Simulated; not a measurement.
# ScTa3Os: one candidate of a structure search, part 3 of 3

Aim: relax a trial structure of ScTa3Os and see where it ends.

DFT PBE, scalar-relativistic, plane waves, PAW. The steps go on from the part before.

## (4) Full relaxation

The end of the coarse run is made exact in the group found at a tolerance of 0.06 Å and reduced to its primitive cell.

input.yaml

```yaml
crystal:
  lattice:
    - [4.8841100707, 0.0, 0.0]
    - [0.0, 4.8841100707, 0.0]
    - [0.0, 0.0, 4.8841100707]
  atoms:
    - { symbol: Sc, position: [0.0, 0.0, 0.0] }
    - { symbol: Ta, position: [0.0, 0.5, 0.5] }
    - { symbol: Ta, position: [0.5, 0.0, 0.5] }
    - { symbol: Ta, position: [0.5, 0.5, 0.0] }
    - { symbol: Os, position: [0.5, 0.5, 0.5] }
basis:
  ecutwfc: 420
kpoints:
  mp_grid: { grid: [8, 8, 8] }
hamiltonian:
  xc: pbe
scf:
  occupations: { method: gaussian, width: 0.1 }
output:
  forces: true
  stress: true
  eigenvalues: true
relax:
  adjacent_minimum: "off"
  f_tol: 0.01
  max_steps: 80
  cell: { stress_tol: 0.05 }
```

On the command line:

```console
$ dft run input.yaml --threads 1 --pin off --max-ram 2048MiB --backend cpu --events-out ev --progress --plain --runs-dir out
```

Output:

```text
Warning: RAYON_NUM_THREADS=1 ignored (pool sized by the plan → 1); use --threads N
Engine: dft, x86_64-unknown-linux-gnu
Pseudopotentials: kind: paw
Pseudopotential: Sc, paw, valence charge 11, recommended cutoff 420 eV (normal), Sc.paw
Pseudopotential: Ta, paw, valence charge 13, recommended cutoff 420 eV (normal), Ta.paw
Pseudopotential: Os, paw, valence charge 16, recommended cutoff 420 eV (normal), Os.paw
Functional definition: PBE
  parameter kappa = 0.804
  parameter beta = 0.06672455060314922
  exchange = pbe_x(kappa = kappa, mu = beta*pi^2/3)
  correlation = pbe_c(beta = beta)
Crystal: 5 atoms, lattice volume = 116.508 Å³
Basis set: ecut = 420 eV, 2301 PW (Γ), exchange–correlation on 72×72×72 points (8 copies of the dense FFT grid, shifted against one another)
Bands: 40, of which v1, the nominal top of the filled ones, is band 33 counted from 1 (32 counted from 0)
Symmetry: 48 space group operations
Space group: Pm-3m (ITA 221), of the structure as read, at distance tolerance 4.9e-5 Å
k-points: 35 of 512
Non-local potential: Sc, projectors of the file, l = 0: 3, l = 1: 2, l = 2: 3, l = 3: 1
Non-local potential: Ta, projectors of the file, l = 0: 3, l = 1: 2, l = 2: 2, l = 3: 1
Non-local potential: Os, projectors of the file, l = 0: 3, l = 1: 2, l = 2: 2, l = 3: 1
PAW form: soft (Blöchl's): semilocal exchange-correlation on the pseudo side does not see the compensation charge
PAW one-centre angular grid: Sc, 590 points (default); XC on 64 Gauss nodes
PAW one-centre angular grid: Ta, 590 points (default); XC on 64 Gauss nodes
PAW one-centre angular grid: Os, 590 points (default); XC on 64 Gauss nodes
Initial density: superposition of atomic densities (neutral atoms: chi_scale 0, normalization atom), corrected by the library's trained network
Initial wavefunctions: pseudopotential atomic-orbital guess
Functional: x = pbe(κ = 0.804, μ = 0.2195149727645171), c = pbe(β = 0.06672455060314922)
SCF iter   1: F=—  HF=-43312.663049 eV  |F-HF|=—  |Δ(HF+E_count)|=         —  Δρ=1.49e-2  dr2=4.40e-1  ethr=1.77e-3  ⟨swp⟩=4.4  Hψ=4716  notcnv=0
preconditioner: auto → Kerker (q_TF=auto, 2.482 Å⁻¹)  [metal: Δε(μ)=0.030 eV  Ē_g=4.055 eV  σ=0.100 eV  W_gap=0.17  n_scr=26 (ndim 8)  ℏωp=17.5 eV  f_vac=0.000  D(μ)=5.68/eV (n_scr^D=56)]
SCF iter   2: F=—  HF=-43312.617227 eV  |F-HF|=—  |Δ(HF+E_count)|=   4.58e-2  Δρ=7.06e-3  dr2=1.04e-1  ethr=6.67e-4  ⟨swp⟩=2.5  Hψ=1800  notcnv=0  defer=29
SCF iter   3: F=—  HF=-43312.606851 eV  |F-HF|=—  |Δ(HF+E_count)|=   1.04e-2  Δρ=1.35e-3  dr2=1.59e-3  ethr=1.58e-4  ⟨swp⟩=2.1  Hψ=1715  notcnv=0  defer=29
SCF iter   4: F=—  HF=-43312.607041 eV  |F-HF|=—  |Δ(HF+E_count)|=   1.90e-4  Δρ=4.72e-4  dr2=2.92e-4  ethr=2.41e-6  ⟨swp⟩=2.0  Hψ=2381  notcnv=0  defer=29
SCF iter   5: F=—  HF=-43312.607049 eV  |F-HF|=—  |Δ(HF+E_count)|=   8.14e-6  Δρ=1.04e-4  dr2=2.31e-5  ethr=4.42e-7  ⟨swp⟩=2.1  Hψ=1808  notcnv=0  defer=29
SCF iter   6: F=—  HF=-43312.607034 eV  |F-HF|=—  |Δ(HF+E_count)|=   1.49e-5  Δρ=2.73e-5  dr2=6.54e-7  ethr=3.49e-8  ⟨swp⟩=2.0  Hψ=1813  notcnv=0  defer=32
SCF iter   7: F=-43312.607034 eV  HF=-43312.607034 eV  |F-HF|=6.18e-9  |Δ(HF+E_count)|=   2.42e-7  Δρ=4.50e-6  dr2=3.09e-8  ethr=1.52e-10  ⟨swp⟩=10.5  Hψ=5679  notcnv=0
SCF 1 converged in 7 iterations: F = -43312.607034 eV  dr2 = 3.09e-8
relax step   1: F+E_penalty+E_count = -43312.60703407 eV  Δ(F+E_penalty+E_count) = +0.000e0 eV  max|allowed force component| = 1.005e-28 eV/Å  Δτ_max = 0.0000 Å  P = -0.585 GPa  Ω = 116.508 Å³  (7 SCF iters, dr2 threshold 1.00e-7 eV, accepted)
Crystal: 5 atoms, lattice volume = 115.498 Å³
Initial density: handed on by an earlier stage of this run
Initial wavefunctions: those handed on with the density
iter 1 solved again at ethr=1.07e-7 eV; its pass at ethr=3.10e-3 eV (dr2=7.06e-5 eV) is discarded
SCF iter   1: F=—  HF=-43312.607280 eV  |F-HF|=—  |Δ(HF+E_count)|=         —  Δρ=2.85e-4  dr2=7.77e-5  ethr=1.07e-7  ⟨swp⟩=3.3  Hψ=7482  notcnv=0
preconditioner: auto → Kerker (q_TF=auto, 2.485 Å⁻¹)  [metal: Δε(μ)=0.021 eV  Ē_g=4.040 eV  σ=0.100 eV  W_gap=0.12  n_scr=26 (ndim 8)  ℏωp=17.6 eV  f_vac=0.000  D(μ)=6.28/eV (n_scr^D=56)]
SCF iter   2: F=—  HF=-43312.607276 eV  |F-HF|=—  |Δ(HF+E_count)|=   4.06e-6  Δρ=1.52e-4  dr2=1.98e-5  ethr=1.07e-7  ⟨swp⟩=2.1  Hψ=1656  notcnv=0
SCF iter   3: F=—  HF=-43312.607276 eV  |F-HF|=—  |Δ(HF+E_count)|=   6.73e-7  Δρ=2.73e-5  dr2=9.76e-7  ethr=3.00e-8  ⟨swp⟩=2.0  Hψ=1834  notcnv=0
iter 4 did not close the SCF: its close was put off for the readings that it lacked (scf_convergence_deferred on its scf_iter line)
SCF iter   4: F=-43312.607276 eV  HF=-43312.607276 eV  |F-HF|=4.32e-8  |Δ(HF+E_count)|=   7.82e-8  Δρ=6.74e-6  dr2=9.02e-8  ethr=1.48e-9  ⟨swp⟩=2.2  Hψ=1734  notcnv=0
iter 5 did not close the SCF: its close was put off for the readings that it lacked (scf_convergence_deferred on its scf_iter line)
SCF iter   5: F=-43312.607276 eV  HF=-43312.607276 eV  |F-HF|=6.04e-10  |Δ(HF+E_count)|=   8.33e-9  Δρ=1.44e-6  dr2=2.79e-9  ethr=1.37e-10  ⟨swp⟩=2.0  Hψ=1787  notcnv=0
SCF iter   6: F=-43312.607276 eV  HF=-43312.607276 eV  |F-HF|=8.00e-11  |Δ(HF+E_count)|=  2.69e-10  Δρ=3.86e-7  dr2=2.56e-10  ethr=4.22e-12  ⟨swp⟩=1.6  Hψ=3644  notcnv=0
SCF 2 converged in 6 iterations: F = -43312.607276 eV  dr2 = 2.56e-10
relax step   2: F+E_penalty+E_count = -43312.60727636 eV  Δ(F+E_penalty+E_count) = -2.423e-4 eV  max|allowed force component| = 9.119e-29 eV/Å  Δτ_max = 0.0000 Å  P = +0.604 GPa  Ω = 115.498 Å³  energy of the carried Pulay correction = +2.773e-4 eV  (6 SCF iters, dr2 threshold 5.00e-7 eV, rejected (line search))
Crystal: 5 atoms, lattice volume = 116.009 Å³
iter 1 solved again at ethr=2.90e-8 eV; its pass at ethr=3.10e-3 eV (dr2=1.92e-5 eV) is discarded
SCF iter   1: F=—  HF=-43312.608100 eV  |F-HF|=—  |Δ(HF+E_count)|=         —  Δρ=1.45e-4  dr2=2.03e-5  ethr=2.90e-8  ⟨swp⟩=3.2  Hψ=7359  notcnv=0
preconditioner: auto → Kerker (q_TF=auto, 2.484 Å⁻¹)  [metal: Δε(μ)=0.019 eV  Ē_g=4.024 eV  σ=0.100 eV  W_gap=0.11  n_scr=26 (ndim 8)  ℏωp=17.6 eV  f_vac=0.000  D(μ)=6.25/eV (n_scr^D=56)]
SCF iter   2: F=—  HF=-43312.608097 eV  |F-HF|=—  |Δ(HF+E_count)|=   3.52e-6  Δρ=7.75e-5  dr2=5.23e-6  ethr=2.90e-8  ⟨swp⟩=2.1  Hψ=1625  notcnv=0
SCF iter   3: F=—  HF=-43312.608090 eV  |F-HF|=—  |Δ(HF+E_count)|=   6.52e-6  Δρ=1.40e-5  dr2=2.61e-7  ethr=7.93e-9  ⟨swp⟩=2.0  Hψ=1831  notcnv=0
SCF iter   4: F=—  HF=-43312.608090 eV  |F-HF|=—  |Δ(HF+E_count)|=   2.08e-8  Δρ=3.50e-6  dr2=2.47e-8  ethr=3.96e-10  ⟨swp⟩=2.2  Hψ=1716  notcnv=0
SCF iter   5: F=—  HF=-43312.608090 eV  |F-HF|=—  |Δ(HF+E_count)|=   2.31e-9  Δρ=7.55e-7  dr2=7.67e-10  ethr=3.74e-11  ⟨swp⟩=2.0  Hψ=1787  notcnv=0
SCF iter   6: F=—  HF=-43312.608090 eV  |F-HF|=—  |Δ(HF+E_count)|=  6.55e-11  Δρ=2.03e-7  dr2=7.22e-11  ethr=1.16e-12  ⟨swp⟩=2.3  Hψ=2007  notcnv=0
SCF iter   7: F=-43312.608090 eV  HF=-43312.608090 eV  |F-HF|=7.28e-12  |Δ(HF+E_count)|=    0.00e0  Δρ=5.04e-8  dr2=3.69e-12  ethr=1.00e-12  ⟨swp⟩=4.5  Hψ=4370  notcnv=0
SCF 3 converged in 7 iterations: F = -43312.608090 eV  dr2 = 3.69e-12
relax step   3: F+E_penalty+E_count = -43312.60809003 eV  Δ(F+E_penalty+E_count) = -1.056e-3 eV  max|allowed force component| = 8.309e-30 eV/Å  Δτ_max = 0.0000 Å  P = -0.004 GPa  Ω = 116.009 Å³  energy of the carried Pulay correction = +1.367e-4 eV  (7 SCF iters, accepted)
Initial wavefunctions: pseudopotential atomic-orbital guess (no wavefunctions were taken with the density)
iter 1 solved again at ethr=3.34e-7 eV; its pass at ethr=3.10e-3 eV (dr2=2.20e-4 eV) is discarded
SCF iter   1: F=—  HF=-43312.607961 eV  |F-HF|=—  |Δ(HF+E_count)|=         —  Δρ=7.96e-6  dr2=1.05e-8  ethr=3.34e-7  ⟨swp⟩=3.5  Hψ=8212  notcnv=0
eigensolver tolerance schedule: the retry pair's looser diagonalisation over-reported the residual by 20993.85 of it (diagonalisation noise at an unbounded share of the residual, at the tolerance the schedule requests for it); recorded, not acted on — ethr = c·dr2/N_el stays at c = 1.0e-1
preconditioner: auto → Kerker (q_TF=auto, 2.484 Å⁻¹)  [metal: Δε(μ)=0.020 eV  Ē_g=4.023 eV  σ=0.100 eV  W_gap=0.11  n_scr=26 (ndim 8)  ℏωp=17.6 eV  f_vac=0.000  D(μ)=6.25/eV (n_scr^D=56)]
SCF iter   2: F=—  HF=-43312.607956 eV  |F-HF|=—  |Δ(HF+E_count)|=   5.17e-6  Δρ=4.01e-6  dr2=2.62e-9  ethr=1.59e-11  ⟨swp⟩=3.4  Hψ=3689  notcnv=0
SCF iter   3: F=—  HF=-43312.607956 eV  |F-HF|=—  |Δ(HF+E_count)|=   1.73e-9  Δρ=6.06e-7  dr2=1.85e-10  ethr=3.97e-12  ⟨swp⟩=2.0  Hψ=2523  notcnv=0
iter 4 did not close the SCF: its close was put off for the readings that it lacked (scf_convergence_deferred on its scf_iter line)
SCF iter   4: F=-43312.607956 eV  HF=-43312.607956 eV  |F-HF|=1.46e-11  |Δ(HF+E_count)|=  1.46e-11  Δρ=1.32e-7  dr2=2.17e-11  ethr=1.00e-12  ⟨swp⟩=1.0  Hψ=1401  notcnv=0
iter 5 did not close the SCF: its close was put off for the readings that it lacked (scf_convergence_deferred on its scf_iter line)
SCF iter   5: F=-43312.607956 eV  HF=-43312.607956 eV  |F-HF|=7.28e-12  |Δ(HF+E_count)|=    0.00e0  Δρ=4.47e-8  dr2=3.46e-12  ethr=1.00e-12  ⟨swp⟩=1.0  Hψ=1400  notcnv=0
iter 6 did not close the SCF: its close was put off for the readings that it lacked (scf_convergence_deferred on its scf_iter line)
SCF iter   6: F=-43312.607956 eV  HF=-43312.607956 eV  |F-HF|=0.00e0  |Δ(HF+E_count)|=    0.00e0  Δρ=5.16e-9  dr2=5.68e-14  ethr=1.00e-12  ⟨swp⟩=1.0  Hψ=1400  notcnv=0
iter 7 did not close the SCF: its close was put off for the readings that it lacked (scf_convergence_deferred on its scf_iter line)
SCF iter   7: F=-43312.607956 eV  HF=-43312.607956 eV  |F-HF|=0.00e0  |Δ(HF+E_count)|=  2.91e-11  Δρ=1.03e-9  dr2=1.67e-15  ethr=1.00e-12  ⟨swp⟩=1.0  Hψ=1400  notcnv=0
SCF iter   8: F=-43312.607956 eV  HF=-43312.607956 eV  |F-HF|=1.46e-11  |Δ(HF+E_count)|=  2.18e-11  Δρ=3.77e-10  dr2=2.55e-16  ethr=1.00e-12  ⟨swp⟩=1.8  Hψ=3187  notcnv=0
SCF 4 converged in 8 iterations: F = -43312.607956 eV  dr2 = 2.55e-16
relax step   4: F+E_penalty+E_count = -43312.60795620 eV  Δ(F+E_penalty+E_count) = +1.338e-4 eV  max|allowed force component| = 1.110e-29 eV/Å  Δτ_max = 0.0000 Å  P = -0.004 GPa  Ω = 116.009 Å³  stress off target by 4.41e-3 GPa  SCF on the basis re-selected at this cell (its energy is not comparable with the rows above)  (8 SCF iters)
basis re-selected at this cell: Δ(F+E_penalty+E_count) = +1.338e-4 eV, ΔP = -0.001 GPa vs the last step (what re-selecting the basis moved, of the pressure what is left beyond the Pulay correction that the steps carried, after the strain that the cell walked since its last selection, with what the two solves' SCF thresholds leave and, on support functions, any second-order correction that the steps lacked; it is no measure of the basis error at this ecutwfc). This SCF's stress stands 4.41e-3 GPa from its target on what of the cell is left free (relax.cell.stress_tol is 5.00e-2 GPa) and its largest allowed force component is 1.11e-29 eV/Å (relax.f_tol is 1.00e-2 eV/Å): within both
SCF converged after 8 iterations
Free energy (F): -43312.607956 eV
Harris-Foulkes:  -43312.607956 eV  (|F-HF|=1.46e-11)
Internal energy: -43312.576683 eV  (E = F + TS)
E sigma→0 (E₀):  -43312.592320 eV
Entropy (-TS):   -0.031273 eV (-6.255 meV/atom)
Fermi energy:    13.575741 eV
--- Per-component energies (eV) ---
  E_band       = -935.121885
  E_kinetic    = 1910.151285
  E_local      = -5240.636511  (includes V_loc(G=0)·N_el)
  E_nonlocal   = 125.689982
  E_hartree    = 1975.035186
  E_xc         = -1020.153960
  E_vxc        = -1016.903338  (∫ρ·V_xc dr)
  E_paw        = -35156.724904  (= ΣΔE_a)
  E_vpaw       = -663.494019  (= ΣTr[D̂ρ^β])
  E_aug_tail   = 0.000343  (compensation charges beyond the density's cutoff)
  E_ewald      = -5905.938106
  E_smearing   = -0.031273  (= −TS)
  E_closure    = -0.000000  (closes the sum)
  Σ components = -43312.607956   (vs F -43312.607956, Δ=0.00e0)
--- Forces (eV/Å), atoms counted from 1 ---
  atom   1  Sc    -0.00000000     0.00000000    -0.00000000
  atom   2  Ta    -0.00000000     0.00000000     0.00000000
  atom   3  Ta     0.00000000     0.00000000     0.00000000
  atom   4  Ta     0.00000000     0.00000000    -0.00000000
  atom   5  Os    -0.00000000     0.00000000     0.00000000
  max |Σ_I F_I| component: 1.29e-29 eV/Å
--- Stress (GPa, compression-positive) ---
       -0.004411       0.000000      -0.000000
        0.000000      -0.004411       0.000000
       -0.000000       0.000000      -0.004411
  P = ⅓ Tr σ = -0.0044 GPa (-0.044 kbar)
--- Band table (eV; the first three rows and the last of 35) ---
  k-point 0: bands = ["-72.5621", "-54.7714", "-54.7626", "-54.7626", "-36.5501", "-32.2355", "-32.2355", "-32.2355", "-21.2745", "-21.2745", "-21.2745", "-21.2279", "-21.2279", "-21.2279", "-21.1388", "-21.1388", "-21.1388", "-15.1303", "-15.1303", "-15.1303", "5.9528", "8.2673", "8.2673", "8.4215", "8.4215", "8.4215", "9.8808", "11.2029", "11.2029", "13.4319", "13.4319", "13.4319", "14.3144", "14.3144", "14.3144", "16.0202", "16.0202", "16.6958", "16.7343", "16.7343"]
  k-point 1: bands = ["-72.5620", "-54.7712", "-54.7631", "-54.7626", "-36.5501", "-32.2355", "-32.2355", "-32.2267", "-21.2773", "-21.2725", "-21.2725", "-21.2290", "-21.2290", "-21.2281", "-21.1630", "-21.1404", "-21.1404", "-15.1308", "-15.1304", "-15.1304", "6.0850", "8.2785", "8.4293", "8.4375", "8.5191", "8.5191", "9.9599", "11.1758", "11.3070", "13.3756", "13.4755", "13.4755", "14.0184", "14.0184", "14.0499", "15.9139", "16.0249", "16.4694", "16.5542", "16.5542"]
  k-point 2: bands = ["-72.5618", "-54.7707", "-54.7645", "-54.7626", "-36.5501", "-32.2354", "-32.2354", "-32.2055", "-21.2917", "-21.2669", "-21.2669", "-21.2322", "-21.2322", "-21.2286", "-21.2138", "-21.1442", "-21.1442", "-15.1321", "-15.1306", "-15.1306", "6.4101", "8.3048", "8.4771", "8.7830", "8.7830", "8.8277", "10.2715", "11.0460", "11.6052", "13.2412", "13.3400", "13.3400", "13.6274", "13.6658", "13.6658", "15.6186", "15.7324", "15.9588", "15.9588", "16.0630"]
  k-point 34: bands = ["-72.5607", "-54.7679", "-54.7679", "-54.7679", "-36.5500", "-32.1748", "-32.1748", "-32.1748", "-21.4578", "-21.3105", "-21.3105", "-21.3105", "-21.2939", "-21.2939", "-21.1746", "-21.1746", "-21.1746", "-15.1315", "-15.1315", "-15.1315", "9.8850", "9.8850", "9.8850", "10.3789", "10.3789", "10.3789", "10.8143", "11.2535", "11.6712", "11.6712", "13.3413", "13.3413", "13.3413", "13.6501", "13.6501", "13.6501", "14.2833", "14.2833", "14.4852", "14.4852"]
--- Relaxed structure (3 steps of the walk, 2 accepted, 1 SCFs on fresh bases) ---
  F+E_penalty+E_count = -43312.60795620 eV   max|allowed force component| = 1.110e-29 eV/Å   (the final SCF, on the basis selected at the relaxed cell)
  cell:  # Å, volume = 116.0092 Å³
    - [4.877127964103323, 8.024708101613481e-35, 4.81482486096809e-35]
    - [8.024708101613481e-35, 4.877127964103323, -1.6049416203226962e-35]
    - [6.419766481290786e-35, -1.6049416203226962e-35, 4.877127964103323]
  atoms:
    - { symbol: Sc, position: [-4.757918883276929e-46, -4.258815583335191e-47, -1.4345484070181698e-47] }
    - { symbol: Ta, position: [7.411710179321163e-47, 0.5, 0.5] }
    - { symbol: Ta, position: [0.5, -6.681911775230489e-52, 0.5] }
    - { symbol: Ta, position: [0.5, 0.5, 9.563820323887399e-48] }
    - { symbol: Os, position: [0.5, 0.5, 0.5] }
```

It took 53 s on 1 thread of Intel Xeon Platinum 8259CL at 2.50GHz (Skylake/Cascade Lake), shared host; peak memory 0.54 GiB.

The steps of the relaxation:

| step | E - E(step 1) (eV/cell) | largest force component (eV/Å) | pressure (GPa) | volume (Å³) |
| --- | --- | --- | --- | --- |
| 1 | 0.0000 | 0.0000 | -0.58 | 116.51 |
| 2 | -0.0002 | 0.0000 | 0.60 | 115.50 |
| 3 | -0.0011 | 0.0000 | 0.00 | 116.01 |
| 4 | -0.0009 | 0.0000 | 0.00 | 116.01 |

Step 1 is the start. Step 4 repeats the geometry before it on a plane-wave basis chosen anew for that cell, so its energy need not be comparable with the rows above. Step 2 was tried and not accepted.

|  | before | after | change |
| --- | --- | --- | --- |
| a (Å) | 4.884 | 4.877 | -0.1 % |
| b (Å) | 4.884 | 4.877 | -0.1 % |
| c (Å) | 4.884 | 4.877 | -0.1 % |
| volume (Å³/atom) | 23.30 | 23.20 | -0.4 % |
| shortest distance (Å) | 2.442 | 2.439 | -0.1 % |
| space group (0.01 Å) | Pm-3m | Pm-3m | same |

Forces and stress were held to the start's 48 operations: a distortion of lower symmetry was not tested.

## (5) Changing settings: mp_grid.grid [5, 5, 5], occupations.width 0.025

input.yaml

```yaml
crystal:
  lattice:
    - [4.8771279641, 0.0, 0.0]
    - [0.0, 4.8771279641, 0.0]
    - [0.0, 0.0, 4.8771279641]
  atoms:
    - { symbol: Sc, position: [0.0, 0.0, 0.0] }
    - { symbol: Ta, position: [0.0, 0.5, 0.5] }
    - { symbol: Ta, position: [0.5, 0.0, 0.5] }
    - { symbol: Ta, position: [0.5, 0.5, 0.0] }
    - { symbol: Os, position: [0.5, 0.5, 0.5] }
basis:
  ecutwfc: 420
kpoints:
  mp_grid: { grid: [5, 5, 5] }
hamiltonian:
  xc: pbe
scf:
  occupations: { method: gaussian, width: 0.025 }
output:
  forces: true
  eigenvalues: true
  stress: true
```

On the command line:

```console
$ dft run input.yaml --threads 1 --pin off --max-ram 2048MiB --backend cpu --events-out ev --progress --plain --runs-dir out
```

Output (excerpt; [...] marks lines left out):

```text
Warning: RAYON_NUM_THREADS=1 ignored (pool sized by the plan → 1); use --threads N
[...]
Pseudopotentials: kind: paw
Pseudopotential: Sc, paw, valence charge 11, recommended cutoff 420 eV (normal), Sc.paw
Pseudopotential: Ta, paw, valence charge 13, recommended cutoff 420 eV (normal), Ta.paw
Pseudopotential: Os, paw, valence charge 16, recommended cutoff 420 eV (normal), Os.paw
Functional definition: PBE
[...]
Crystal: 5 atoms, lattice volume = 116.009 Å³
[...]
  atom   2  Ta     0.00000000     0.00000000     0.00000000
  atom   3  Ta    -0.00000000    -0.00000000     0.00000000
  atom   4  Ta     0.00000000    -0.00000000    -0.00000000
  atom   5  Os     0.00000000     0.00000000     0.00000000
[...]
--- Stress (GPa, compression-positive) ---
       -0.197762       0.000000       0.000000
       -0.000000      -0.197762       0.000000
        0.000000       0.000000      -0.197762
  P = ⅓ Tr σ = -0.1978 GPa (-1.978 kbar)
--- Band table (eV; the first three rows and the last of 10) ---
[...]
```

Wall time 4.6 s (1 thread of Intel Xeon Platinum 8259CL at 2.50GHz (Skylake/Cascade Lake), shared host); peak memory 0.45 GiB.

```tsv
run	ending	energy change	pressure (GPa)	gap (eV)	force (eV/Å)	cycles	time
step 4	converged	0	0.0	0.00	0.00	-	53 s
variant	converged	-12.5 meV/atom (σ→0)	-0.2	0.00	0.00	8	4.6 s
```

Changing the k-point mesh and smearing moves the energy by -12.5 meV/atom (σ→0 values). More than one kind of setting changed, and this run alone doesn't tell their shares apart. The variant is not converged in its settings.

## (6) Outcome

This closing draws on all 3 parts. Changes of volume or cell count from the first structure of part 1.

```
                              quantity                                                                      value
symmetry at the end (tolerance 0.05 Å)                                                space group Pm-3m (No. 221)
                     conventional cell  a = 4.877 Å, b = 4.877 Å, c = 4.877 Å, α = 90.00°, β = 90.00°, γ = 90.00°
                                volume                                                              23.20 Å³/atom
              energy over the elements                                                              +0.90 eV/atom
                       gap on the mesh                                                               none (metal)
```

**Reading.** The space group Pm-3m (No. 221) is kept, and the volume per atom grows by 109.2 % from the first guess. The formation energy is positive, so the separate elements lie lower. No finished test with a distortion of lower symmetry is shown, so the end may be a saddle point. Spin-orbit coupling is left out for Os, Ta.
